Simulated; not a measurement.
# Ca2SnN: one candidate of a structure search

The task: take a trial cell of Ca2SnN to zero force and stress.

Computed with an electronic-structure code (DFT PBE, scalar-relativistic, plane waves, PAW, unless a step's input says otherwise).

## Step 1: The starting structure

Symmetry: P6/mmm, No. 191, hexagonal system. The conventional cell has a = 6.354 Å, b = 6.354 Å, c = 5.499 Å, α = 90.00°, β = 90.00°, γ = 120.00°. Around Ca (site symmetry -6m2) lie 3 Ca at 3.67 Å and 3 Sn at 3.67 Å. Sn (site symmetry 6/mmm) has 2 N at 2.75 Å in its first shell of neighbours. N (site symmetry 6/mmm) is surrounded by 2 Sn at 2.75 Å.

Coordinates:

```cif
data_structure
_symmetry_space_group_name_H-M 'P6/mmm'
_symmetry_Int_Tables_number 191
_cell_length_a 6.3539
_cell_length_b 6.3539
_cell_length_c 5.4991
_cell_angle_alpha 90.000
_cell_angle_beta 90.000
_cell_angle_gamma 120.000
_cell_volume 192.27
loop_
_atom_site_label
_atom_site_type_symbol
_atom_site_symmetry_multiplicity
_atom_site_Wyckoff_symbol
_atom_site_fract_x
_atom_site_fract_y
_atom_site_fract_z
_atom_site_occupancy
Ca1 Ca 2 c 0.33333 0.66667 0.00000 1
Sn1 Sn 1 a 0.00000 0.00000 0.00000 1
N1 N 1 b 0.00000 0.00000 0.50000 1
```

The cell is invented: random cell by space group and Wyckoff sites (P6/mmm, No. 191). The dimensions are guesses.

## Step 2: The guess as it stands, on a coarse mesh

File input.yaml:

```yaml
crystal:
  lattice:
    - [6.35393283, 0.0, 0.0]
    - [-3.17696642, 5.50266725, 0.0]
    - [0.0, 0.0, 5.49914306]
  atoms:
    - { symbol: Ca, position: [0.33333333, 0.66666667, 0.0] }
    - { symbol: Ca, position: [0.66666667, 0.33333333, 0.0] }
    - { symbol: Sn, position: [0.0, 0.0, 0.0] }
    - { symbol: "N", position: [0.0, 0.0, 0.5] }
basis:
  ecutwfc: 420
kpoints:
  mp_grid: { grid: [3, 3, 4] }
hamiltonian:
  xc: pbe
scf:
  occupations: { method: gaussian, width: 0.1 }
  lower_state_search: "off"
output:
  forces: true
  stress: true
  eigenvalues: true
```

The run is started by

```
$ dft run input.yaml --threads 1 --pin off --max-ram 2560MiB --backend cpu --events-out ev --progress --plain --runs-dir out
```

Output, shortened:

```text
[...]
SCF converged after 9 iterations
Free energy (F): -10036.813188 eV
[...]
E sigma→0 (E₀):  -10036.782201 eV
Entropy (-TS):   -0.061974 eV (-15.493 meV/atom)
Fermi energy:    2.732514 eV
[...]
--- Forces (eV/Å), atoms counted from 1 ---
  atom   1  Ca    -0.00000000    -0.00000000     0.00000000
  atom   2  Ca     0.00000000     0.00000000     0.00000000
  atom   3  Sn     0.00000000     0.00000000     0.00000000
  atom   4  N      0.00000000     0.00000000     0.00000000
[...]
--- Stress (GPa, compression-positive) ---
       -3.682693      -0.000000       0.000000
        0.000000      -3.682693       0.000000
        0.000000       0.000000      -7.932993
  P = ⅓ Tr σ = -5.0995 GPa (-50.995 kbar)
--- Band table (eV; the first three rows and the last of 9) ---
  k-point 0: bands = ["-40.3170", "-40.3021", "-21.3674", "-21.3488", "-21.2775", "-21.2775", "-21.1899", "-21.1899", "-18.3601", "-18.3601", "-18.3545", "-18.3543", "-18.3543", "-8.9949", "-3.4332", "0.5296", "1.2054", "1.2054", "1.8790", "3.0519", "3.0519", "3.5966", "3.5966", "3.9450"]
[...]
```

Run time: 2.1 s. Hardware: 1 thread of AMD EPYC 7B13 (Zen 3), shared host; peak memory 0.46 GiB.

The probe gives pressure -5.1 GPa, largest force 0.00 eV/Å, gap on this mesh none (metal). A cheap, loose relaxation comes first.

## Step 3: A loose first relaxation

Edit input.yaml of step 2 so:

```diff
@@ -23 +23,6 @@
   eigenvalues: true
+relax:
+  adjacent_minimum: "off"
+  f_tol: 0.04
+  max_steps: 70
+  cell: { stress_tol: 0.4 }
```

The run is started by

```
$ dft run input.yaml --threads 1 --pin off --max-ram 2560MiB --backend cpu --events-out ev --progress --plain --runs-dir out
```

Output:

```text
Warning: RAYON_NUM_THREADS=1 ignored (pool sized by the plan → 1); use --threads N
Engine: dft, x86_64-unknown-linux-gnu
Pseudopotentials: kind: paw
Pseudopotential: Ca, paw, valence charge 10, recommended cutoff 420 eV (normal), Ca.paw
Pseudopotential: Sn, paw, valence charge 14, recommended cutoff 420 eV (normal), Sn.paw
Pseudopotential: N, paw, valence charge 5, recommended cutoff 420 eV (normal), N.paw
Functional definition: PBE
  parameter kappa = 0.804
  parameter beta = 0.06672455060314922
  exchange = pbe_x(kappa = kappa, mu = beta*pi^2/3)
  correlation = pbe_c(beta = beta)
Crystal: 4 atoms, lattice volume = 192.270 Å³
Basis set: ecut = 420 eV, 3727 PW (Γ), exchange–correlation on 90×90×80 points (8 copies of the dense FFT grid, shifted against one another)
Bands: 24, of which v1, the nominal top of the filled ones, is band 20 counted from 1 (19 counted from 0)
Symmetry: 24 space group operations
Space group: P6/mmm (ITA 191), of the structure as read, at distance tolerance 5.8e-5 Å
k-points: 9 of 36
Non-local potential: Ca, projectors of the file, l = 0: 3, l = 1: 2, l = 2: 2
Non-local potential: Sn, projectors of the file, l = 0: 2, l = 1: 2, l = 2: 2, l = 3: 2
Non-local potential: N, projectors of the file, l = 0: 2, l = 1: 2, l = 2: 1
PAW form: soft (Blöchl's): semilocal exchange-correlation on the pseudo side does not see the compensation charge
PAW one-centre angular grid: Ca, 110 points (default); XC on 64 Gauss nodes
PAW one-centre angular grid: Sn, 590 points (default); XC on 64 Gauss nodes
PAW one-centre angular grid: N, 110 points (default); XC on 64 Gauss nodes
Initial density: superposition of atomic densities (neutral atoms: chi_scale 0, normalization atom), corrected by the library's trained network
Initial wavefunctions: pseudopotential atomic-orbital guess
Functional: x = pbe(κ = 0.804, μ = 0.2195149727645171), c = pbe(β = 0.06672455060314922)
SCF iter   1: F=—  HF=-10036.829073 eV  |F-HF|=—  |Δ(HF+E_count)|=         —  Δρ=1.21e-2  dr2=6.38e-1  ethr=1.77e-3  ⟨swp⟩=8.9  Hψ=1200  notcnv=0
preconditioner: auto → LDOS  [metal: Δε(μ)=0.032 eV  Ē_g=2.899 eV  σ=0.100 eV  W_gap=0.18  n_scr=26 (ndim 8)  ℏωp=8.9 eV  f_vac=0.147  D(μ)=10.25/eV (n_scr^D=94)  β→1.0]
SCF iter   2: F=—  HF=-10036.814417 eV  |F-HF|=—  |Δ(HF+E_count)|=   1.47e-2  Δρ=5.58e-3  dr2=5.36e-2  ethr=1.63e-3  ⟨swp⟩=1.6  Hψ=294  notcnv=0
SCF iter   3: F=—  HF=-10036.814696 eV  |F-HF|=—  |Δ(HF+E_count)|=   2.78e-4  Δρ=3.55e-3  dr2=1.28e-2  ethr=1.37e-4  ⟨swp⟩=1.8  Hψ=223  notcnv=0
SCF iter   4: F=—  HF=-10036.813445 eV  |F-HF|=—  |Δ(HF+E_count)|=   1.25e-3  Δρ=5.32e-4  dr2=1.65e-3  ethr=3.28e-5  ⟨swp⟩=1.0  Hψ=216  notcnv=0
SCF iter   5: F=—  HF=-10036.813227 eV  |F-HF|=—  |Δ(HF+E_count)|=   2.18e-4  Δρ=2.21e-4  dr2=1.13e-4  ethr=4.22e-6  ⟨swp⟩=2.0  Hψ=254  notcnv=0
SCF iter   6: F=—  HF=-10036.813236 eV  |F-HF|=—  |Δ(HF+E_count)|=   8.96e-6  Δρ=7.86e-5  dr2=8.26e-6  ethr=2.89e-7  ⟨swp⟩=2.0  Hψ=325  notcnv=0
SCF iter   7: F=—  HF=-10036.813188 eV  |F-HF|=—  |Δ(HF+E_count)|=   4.78e-5  Δρ=3.28e-5  dr2=2.83e-6  ethr=2.12e-8  ⟨swp⟩=2.0  Hψ=327  notcnv=0
SCF iter   8: F=—  HF=-10036.813188 eV  |F-HF|=—  |Δ(HF+E_count)|=   1.40e-7  Δρ=8.01e-6  dr2=2.01e-7  ethr=7.27e-9  ⟨swp⟩=2.0  Hψ=254  notcnv=0
SCF iter   9: F=-10036.813188 eV  HF=-10036.813188 eV  |F-HF|=1.41e-8  |Δ(HF+E_count)|=   4.56e-8  Δρ=2.67e-6  dr2=3.14e-8  ethr=2.56e-10  ⟨swp⟩=8.0  Hψ=982  notcnv=0
SCF 1 converged in 9 iterations: F = -10036.813188 eV  dr2 = 3.14e-8
relax step   1: F+E_penalty+E_count = -10036.81318831 eV  Δ(F+E_penalty+E_count) = +0.000e0 eV  max|allowed force component| = 2.024e-17 eV/Å  Δτ_max = 0.0000 Å  P = -5.099 GPa  Ω = 192.270 Å³  (9 SCF iters, dr2 threshold 1.00e-7 eV, accepted)
Crystal: 4 atoms, lattice volume = 176.341 Å³
Basis set: ecut = 420 eV, 3497 PW (Γ), exchange–correlation on 90×90×80 points (8 copies of the dense FFT grid, shifted against one another)
Initial density: handed on by an earlier stage of this run
Initial wavefunctions: those handed on with the density
iter 1 solved again at ethr=2.96e-3 eV; its pass at ethr=3.10e-3 eV (dr2=1.15e0 eV) is discarded
SCF iter   1: F=—  HF=-10037.497830 eV  |F-HF|=—  |Δ(HF+E_count)|=         —  Δρ=1.54e-2  dr2=1.15e0  ethr=2.96e-3  ⟨swp⟩=1.0  Hψ=1300  notcnv=0
preconditioner: auto → LDOS  [metal: Δε(μ)=0.050 eV  Ē_g=2.899 eV  σ=0.100 eV  W_gap=0.27  n_scr=26 (ndim 8)  ℏωp=9.3 eV  f_vac=0.090  D(μ)=9.79/eV (n_scr^D=94)  β→1.0]
SCF iter   2: F=—  HF=-10037.430732 eV  |F-HF|=—  |Δ(HF+E_count)|=   6.71e-2  Δρ=4.18e-3  dr2=2.83e-2  ethr=2.96e-3  ⟨swp⟩=2.2  Hψ=278  notcnv=0
SCF iter   3: F=—  HF=-10037.439200 eV  |F-HF|=—  |Δ(HF+E_count)|=   8.47e-3  Δρ=3.15e-3  dr2=1.65e-2  ethr=7.26e-5  ⟨swp⟩=2.0  Hψ=306  notcnv=0
SCF iter   4: F=—  HF=-10037.437946 eV  |F-HF|=—  |Δ(HF+E_count)|=   1.25e-3  Δρ=5.57e-4  dr2=1.01e-3  ethr=4.23e-5  ⟨swp⟩=1.2  Hψ=234  notcnv=0
SCF iter   5: F=—  HF=-10037.437936 eV  |F-HF|=—  |Δ(HF+E_count)|=   9.90e-6  Δρ=1.85e-4  dr2=1.04e-4  ethr=2.58e-6  ⟨swp⟩=2.0  Hψ=276  notcnv=0
SCF iter   6: F=—  HF=-10037.437869 eV  |F-HF|=—  |Δ(HF+E_count)|=   6.73e-5  Δρ=4.26e-5  dr2=2.81e-6  ethr=2.66e-7  ⟨swp⟩=2.3  Hψ=260  notcnv=0
SCF iter   7: F=—  HF=-10037.437871 eV  |F-HF|=—  |Δ(HF+E_count)|=   1.93e-6  Δρ=1.55e-5  dr2=4.60e-7  ethr=1.03e-9  ⟨swp⟩=9.1  Hψ=1108  notcnv=0
SCF iter   8: F=-10037.437871 eV  HF=-10037.437871 eV  |F-HF|=5.55e-8  |Δ(HF+E_count)|=   1.57e-7  Δρ=6.90e-6  dr2=1.31e-7  ethr=1.03e-9  ⟨swp⟩=5.8  Hψ=837  notcnv=0
SCF 2 converged in 8 iterations: F = -10037.437871 eV  dr2 = 1.31e-7
relax step   2: F+E_penalty+E_count = -10037.43787103 eV  Δ(F+E_penalty+E_count) = -6.247e-1 eV  max|allowed force component| = 1.850e-17 eV/Å  Δτ_max = 0.0000 Å  P = -5.076 GPa  Ω = 176.341 Å³  energy of the carried Pulay correction = +5.364e-3 eV  (8 SCF iters, dr2 threshold 4.00e-7 eV, accepted)
Crystal: 4 atoms, lattice volume = 161.699 Å³
Basis set: ecut = 420 eV, 3167 PW (Γ), exchange–correlation on 90×90×80 points (8 copies of the dense FFT grid, shifted against one another)
iter 1 solved again at ethr=1.88e-3 eV; its pass at ethr=3.10e-3 eV (dr2=7.34e-1 eV) is discarded
SCF iter   1: F=—  HF=-10038.073674 eV  |F-HF|=—  |Δ(HF+E_count)|=         —  Δρ=1.25e-2  dr2=7.37e-1  ethr=1.88e-3  ⟨swp⟩=1.0  Hψ=1289  notcnv=0
preconditioner: auto → LDOS  [metal: Δε(μ)=0.065 eV  Ē_g=3.010 eV  σ=0.100 eV  W_gap=0.35  n_scr=26 (ndim 8)  ℏωp=9.7 eV  f_vac=0.015  D(μ)=9.07/eV (n_scr^D=82)  β→1.0]
SCF iter   2: F=—  HF=-10038.017462 eV  |F-HF|=—  |Δ(HF+E_count)|=   5.62e-2  Δρ=3.18e-3  dr2=3.59e-2  ethr=1.88e-3  ⟨swp⟩=2.0  Hψ=263  notcnv=0
SCF iter   3: F=—  HF=-10038.022287 eV  |F-HF|=—  |Δ(HF+E_count)|=   4.82e-3  Δρ=1.41e-3  dr2=8.43e-3  ethr=9.20e-5  ⟨swp⟩=1.8  Hψ=242  notcnv=0
SCF iter   4: F=—  HF=-10038.022023 eV  |F-HF|=—  |Δ(HF+E_count)|=   2.64e-4  Δρ=5.11e-4  dr2=5.37e-4  ethr=2.16e-5  ⟨swp⟩=2.3  Hψ=290  notcnv=0
SCF iter   5: F=—  HF=-10038.021922 eV  |F-HF|=—  |Δ(HF+E_count)|=   1.00e-4  Δρ=1.32e-4  dr2=4.35e-5  ethr=1.38e-6  ⟨swp⟩=2.0  Hψ=320  notcnv=0
SCF iter   6: F=—  HF=-10038.021846 eV  |F-HF|=—  |Δ(HF+E_count)|=   7.64e-5  Δρ=5.64e-5  dr2=3.26e-6  ethr=1.12e-7  ⟨swp⟩=2.0  Hψ=323  notcnv=0
SCF iter   7: F=-10038.021848 eV  HF=-10038.021848 eV  |F-HF|=2.07e-7  |Δ(HF+E_count)|=   2.17e-6  Δρ=1.57e-5  dr2=1.89e-7  ethr=1.03e-9  ⟨swp⟩=8.9  Hψ=1120  notcnv=0
SCF 3 converged in 7 iterations: F = -10038.021848 eV  dr2 = 1.89e-7
relax step   3: F+E_penalty+E_count = -10038.02184840 eV  Δ(F+E_penalty+E_count) = -5.840e-1 eV  max|allowed force component| = 2.891e-17 eV/Å  Δτ_max = 0.0000 Å  P = -4.742 GPa  Ω = 161.699 Å³  energy of the carried Pulay correction = +1.072e-2 eV  (7 SCF iters, dr2 threshold 4.00e-7 eV, accepted)
[... 13 lines left out ...]
relax step   4: F+E_penalty+E_count = -10038.52134680 eV  Δ(F+E_penalty+E_count) = -4.995e-1 eV  max|allowed force component| = 5.089e-17 eV/Å  Δτ_max = 0.0000 Å  P = -3.786 GPa  Ω = 148.532 Å³  energy of the carried Pulay correction = +1.594e-2 eV  (8 SCF iters, dr2 threshold 4.00e-7 eV, accepted)
[... 12 lines left out ...]
relax step   5: F+E_penalty+E_count = -10038.85865202 eV  Δ(F+E_penalty+E_count) = -3.373e-1 eV  max|allowed force component| = 8.095e-18 eV/Å  Δτ_max = 0.0000 Å  P = -1.961 GPa  Ω = 137.413 Å³  energy of the carried Pulay correction = +2.066e-2 eV  (7 SCF iters, dr2 threshold 4.00e-7 eV, accepted)
[... 11 lines left out ...]
relax step   6: F+E_penalty+E_count = -10038.96351106 eV  Δ(F+E_penalty+E_count) = -1.049e-1 eV  max|allowed force component| = 1.388e-17 eV/Å  Δτ_max = 0.0000 Å  P = +0.729 GPa  Ω = 129.081 Å³  energy of the carried Pulay correction = +2.441e-2 eV  (6 SCF iters, dr2 threshold 4.00e-7 eV, accepted)
[... 11 lines left out ...]
relax step   7: F+E_penalty+E_count = -10038.96850657 eV  Δ(F+E_penalty+E_count) = -4.996e-3 eV  max|allowed force component| = 3.007e-17 eV/Å  Δτ_max = 0.0000 Å  P = +0.013 GPa  Ω = 131.303 Å³  energy of the carried Pulay correction = +2.339e-2 eV  (6 SCF iters, dr2 threshold 4.00e-7 eV, accepted)
Basis set: ecut = 420 eV, 2565 PW (Γ), exchange–correlation on 90×90×60 points (8 copies of the dense FFT grid, shifted against one another)
Initial wavefunctions: pseudopotential atomic-orbital guess (no wavefunctions were taken with the density)
iter 1 solved again at ethr=6.93e-7 eV; its pass at ethr=3.10e-3 eV (dr2=2.70e-4 eV) is discarded
SCF iter   1: F=—  HF=-10038.961498 eV  |F-HF|=—  |Δ(HF+E_count)|=         —  Δρ=2.93e-4  dr2=2.15e-5  ethr=6.93e-7  ⟨swp⟩=3.2  Hψ=1726  notcnv=0
preconditioner: auto → Resta (q_TF=auto, 2.229 Å⁻¹)  ε∞=9.6  [insulator: Δε(μ)=0.191 eV  Ē_g=3.669 eV  σ=0.100 eV  W_gap=0.52  n_scr=26 (ndim 8)  ℏωp=10.7 eV  f_vac=0.000  D(μ)=4.28/eV (n_scr^D=32)  ε∞_Penn≈9.6]
SCF iter   2: F=—  HF=-10038.961531 eV  |F-HF|=—  |Δ(HF+E_count)|=   3.32e-5  Δρ=1.46e-4  dr2=3.60e-6  ethr=5.50e-8  ⟨swp⟩=2.0  Hψ=271  notcnv=0
SCF iter   3: F=—  HF=-10038.961550 eV  |F-HF|=—  |Δ(HF+E_count)|=   1.82e-5  Δρ=1.91e-5  dr2=7.61e-8  ethr=9.24e-9  ⟨swp⟩=2.0  Hψ=275  notcnv=0
SCF iter   4: F=—  HF=-10038.961550 eV  |F-HF|=—  |Δ(HF+E_count)|=   3.09e-7  Δρ=2.31e-6  dr2=4.92e-9  ethr=1.95e-10  ⟨swp⟩=2.0  Hψ=331  notcnv=0
iter 5 did not close the SCF: its close was put off for the readings that it lacked (scf_convergence_deferred on its scf_iter line)
SCF iter   5: F=-10038.961550 eV  HF=-10038.961550 eV  |F-HF|=2.04e-10  |Δ(HF+E_count)|=  3.53e-10  Δρ=5.95e-7  dr2=4.13e-10  ethr=1.26e-11  ⟨swp⟩=2.0  Hψ=319  notcnv=0
SCF iter   6: F=-10038.961550 eV  HF=-10038.961550 eV  |F-HF|=2.00e-11  |Δ(HF+E_count)|=  2.60e-10  Δρ=1.48e-7  dr2=4.32e-11  ethr=1.06e-12  ⟨swp⟩=2.9  Hψ=731  notcnv=0
SCF 8 converged in 6 iterations: F = -10038.961550 eV  dr2 = 4.32e-11
relax step   8: F+E_penalty+E_count = -10038.96154989 eV  Δ(F+E_penalty+E_count) = +6.957e-3 eV  max|allowed force component| = 1.850e-17 eV/Å  Δτ_max = 0.0000 Å  P = -0.055 GPa  Ω = 131.303 Å³  stress off target by 2.73e-1 GPa  SCF on the basis re-selected at this cell (its energy is not comparable with the rows above)  (6 SCF iters)
basis re-selected at this cell: Δ(F+E_penalty+E_count) = +6.957e-3 eV, ΔP = -0.068 GPa vs the last step (what re-selecting the basis moved, of the pressure what is left beyond the Pulay correction that the steps carried, after the strain that the cell walked since its last selection, with what the two solves' SCF thresholds leave and, on support functions, any second-order correction that the steps lacked; it is no measure of the basis error at this ecutwfc). The dense FFT grid was sized anew with the basis: this SCF ran on 45×45×30 points, the steps before it on 45×45×40, so part of this shift can come from that change (see relax.cell in the input reference). This SCF's stress stands 2.73e-1 GPa from its target on what of the cell is left free (relax.cell.stress_tol is 4.00e-1 GPa) and its largest allowed force component is 1.85e-17 eV/Å (relax.f_tol is 4.00e-2 eV/Å): within both
SCF converged after 6 iterations
Free energy (F): -10038.961550 eV
Harris-Foulkes:  -10038.961550 eV  (|F-HF|=2.00e-11)
Internal energy: -10038.940167 eV  (E = F + TS)
E sigma→0 (E₀):  -10038.950858 eV
Entropy (-TS):   -0.021383 eV (-5.346 meV/atom)
Fermi energy:    5.618334 eV
--- Per-component energies (eV) ---
  E_band       = -501.833747
  E_kinetic    = 862.402349
  E_local      = -3373.890652  (includes V_loc(G=0)·N_el)
  E_nonlocal   = 142.985525
  E_hartree    = 1440.513367
  E_xc         = -711.614138
  E_vxc        = -507.656786  (∫ρ·V_xc dr)
  E_paw        = -5981.975635  (= ΣΔE_a)
  E_vpaw       = -506.700966  (= ΣTr[D̂ρ^β])
  E_aug_tail   = 0.000071  (compensation charges beyond the density's cutoff)
  E_ewald      = -2417.361054
  E_smearing   = -0.021383  (= −TS)
  E_closure    = 0.000000  (closes the sum)
  Σ components = -10038.961550   (vs F -10038.961550, Δ=0.00e0)
--- Forces (eV/Å), atoms counted from 1 ---
  atom   1  Ca    -0.00000000     0.00000000    -0.00000000
  atom   2  Ca     0.00000000    -0.00000000     0.00000000
  atom   3  Sn     0.00000000     0.00000000     0.00000000
  atom   4  N      0.00000000     0.00000000     0.00000000
  max |Σ_I F_I| component: 5.26e-31 eV/Å
--- Stress (GPa, compression-positive) ---
        0.054511      -0.000000       0.000000
       -0.000000       0.054511      -0.000000
        0.000000      -0.000000      -0.272715
  P = ⅓ Tr σ = -0.0546 GPa (-0.546 kbar)
--- Band table (eV; the first three rows and the last of 9) ---
  k-point 0: bands = ["-36.8814", "-36.8493", "-17.9175", "-17.9165", "-17.9165", "-17.8825", "-17.7570", "-17.7570", "-15.7364", "-15.5801", "-15.5801", "-15.4654", "-15.4654", "-7.8382", "0.6495", "1.1212", "2.5363", "2.5363", "4.5205", "6.4302", "6.4302", "6.4636", "6.4636", "6.8209"]
  k-point 1: bands = ["-36.8806", "-36.8486", "-17.9334", "-17.9149", "-17.9149", "-17.8964", "-17.7559", "-17.7559", "-15.6755", "-15.5799", "-15.5799", "-15.4715", "-15.4715", "-7.8134", "-1.5724", "2.9991", "2.9991", "3.3331", "5.7023", "5.7944", "5.7944", "6.4616", "6.4616", "7.3993"]
  k-point 2: bands = ["-36.8799", "-36.8479", "-17.9493", "-17.9132", "-17.9132", "-17.9102", "-17.7548", "-17.7548", "-15.6130", "-15.5797", "-15.5797", "-15.4776", "-15.4776", "-7.7853", "-2.5367", "4.0392", "4.0392", "4.5181", "4.5181", "4.8962", "5.4141", "6.4904", "6.4904", "7.1306"]
  k-point 8: bands = ["-36.8639", "-36.8639", "-17.9331", "-17.9298", "-17.9298", "-17.8339", "-17.8339", "-17.7342", "-15.6112", "-15.5830", "-15.5830", "-15.4775", "-15.4775", "-7.7832", "-2.3918", "3.7253", "3.7253", "3.9566", "3.9566", "6.0066", "6.3807", "6.8177", "6.8177", "6.9127"]
--- Relaxed structure (7 steps of the walk, 7 accepted, 1 SCFs on fresh bases) ---
  F+E_penalty+E_count = -10038.96154989 eV   max|allowed force component| = 1.850e-17 eV/Å   (the final SCF, on the basis selected at the relaxed cell)
  cell:  # Å, volume = 131.3034 Å³
    - [5.994695224130822, 2.723540836582759e-9, 0.0]
    - [-2.997347614424066, 5.19155835068077, 0.0]
    - [0.0, 0.0, 4.21901696512394]
  atoms:
    - { symbol: Ca, position: [0.3333333333333333, 0.6666666666666665, 0.0] }
    - { symbol: Ca, position: [0.6666666666666666, 0.33333333333333326, 0.0] }
    - { symbol: Sn, position: [1.674911883338631e-35, -1.6861947729459831e-35, 0.0] }
    - { symbol: N, position: [-2.344809017110901e-35, 1.2304664565224697e-35, 0.5] }
```

Wall time 16 s (1 thread of AMD EPYC 7B13 (Zen 3), shared host); peak memory 0.5 GiB.

The steps of the relaxation:

| step | E - E(step 1) (eV/cell) | largest force component (eV/Å) | pressure (GPa) | volume (Å³) |
| --- | --- | --- | --- | --- |
| 1 | 0.0000 | 0.0000 | -5.10 | 192.27 |
| 2 | -0.6247 | 0.0000 | -5.08 | 176.34 |
| 3 | -1.2087 | 0.0000 | -4.74 | 161.70 |
| 4 | -1.7082 | 0.0000 | -3.79 | 148.53 |
| 5 | -2.0455 | 0.0000 | -1.96 | 137.41 |
| 6 | -2.1503 | 0.0000 | 0.73 | 129.08 |
| 7 | -2.1553 | 0.0000 | 0.01 | 131.30 |
| 8 | -2.1484 | 0.0000 | -0.05 | 131.30 |

Step 1 is the start. Step 8 repeats the geometry before it on a plane-wave basis chosen anew for that cell, so its energy need not be comparable with the rows above.

|  | before | after | change |
| --- | --- | --- | --- |
| a (Å) | 6.354 | 5.995 | -5.7 % |
| b (Å) | 6.354 | 5.995 | -5.7 % |
| c (Å) | 5.499 | 4.219 | -23.3 % |
| volume (Å³/atom) | 48.07 | 32.83 | -31.7 % |
| shortest distance (Å) | 2.750 | 2.110 | -23.3 % |
| space group (0.01 Å) | P6/mmm | P6/mmm | same |

The run keeps the 24 symmetry operations of the start, so it could not have lowered the symmetry.

(Continued in part 2 of 3.)
